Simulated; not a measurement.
# TiSi2: the cost of one run

Program: an electronic-structure code. Level of theory: DFT, LDA, no spin polarisation, plane waves, PAW. These are calculated values, not measurements.

## (1) The structure

Symmetry: P6/mmm, No. 191, hexagonal system. Conventional cell: a = 3.577 Å, b = 3.577 Å, c = 3.647 Å, α = 90.00°, β = 90.00°, γ = 120.00°. Ti (site symmetry 6/mmm) has 12 Si at 2.76 Å as nearest neighbours. Si (site symmetry -6m2) is surrounded by 3 Si at 2.07 Å and 6 Ti at 2.76 Å.

In its conventional cell, by symmetry (the run takes the cell typed in the input):

```cif
data_structure
_symmetry_space_group_name_H-M 'P6/mmm'
_symmetry_Int_Tables_number 191
_cell_length_a 3.5773
_cell_length_b 3.5773
_cell_length_c 3.6469
_cell_angle_alpha 90.000
_cell_angle_beta 90.000
_cell_angle_gamma 120.000
_cell_volume 40.42
loop_
_atom_site_label
_atom_site_type_symbol
_atom_site_symmetry_multiplicity
_atom_site_Wyckoff_symbol
_atom_site_fract_x
_atom_site_fract_y
_atom_site_fract_z
_atom_site_occupancy
Ti1 Ti 1 a 0.00000 0.00000 0.00000 1
Si1 Si 2 d 0.33333 0.66667 0.50000 1
```

The first density is read from a saved solution for the starting cell.

## (2) Relaxing

File input.yaml:

```yaml
crystal:
  lattice:
    - [1.78865736, 3.09804015, 0.0]
    - [-1.78865736, 3.09804015, 0.0]
    - [0.0, 0.0, 3.64688662]
  atoms:
    - { symbol: Ti, position: [0.0, 0.0, 0.0] }
    - { symbol: Si, position: [0.33333, 0.33333, 0.5] }
    - { symbol: Si, position: [0.66667, 0.66666, 0.5] }
  symmetry: { tolerance: 0.0003 }
kpoints:
  mp_grid: { grid: [8, 8, 7], shift: [0, 0, 0] }
magnetization:
  spin_polarized: false
scf:
  occupations: { method: gaussian, width: 0.0253 }
  lower_state_search: "off"
hamiltonian:
  pseudopotentials: { kind: paw }
  xc: lda
basis:
  ecutwfc: 420
  fft_grid_basis: typed
relax:
  max_steps: 60
  cell: { p_target: 0.0 }
  f_tol: 0.03
output:
  forces: true
  stress: true
  eigenvalues: true
  bader: true
  populations: true
  elf: true
  write_potential: true
  volumetric_format: npy
  dos:
    e_range: [-12, 8]
    de: 0.05
    projected: { site_lists: { Si: [Si], Ti: [Ti] } }
  write_density: true
checkpoint:
  read: saved_state
```

Started as:

```console
$ dft run input.yaml --threads 2 --pin off --max-ram 3584MiB --backend cpu --events-out ev --progress --plain --runs-dir out
```

Q: Estimate wall time and peak memory on 2 threads of Arm Neoverse N1, shared host.

About 48 s, with a peak of 0.39 GiB.
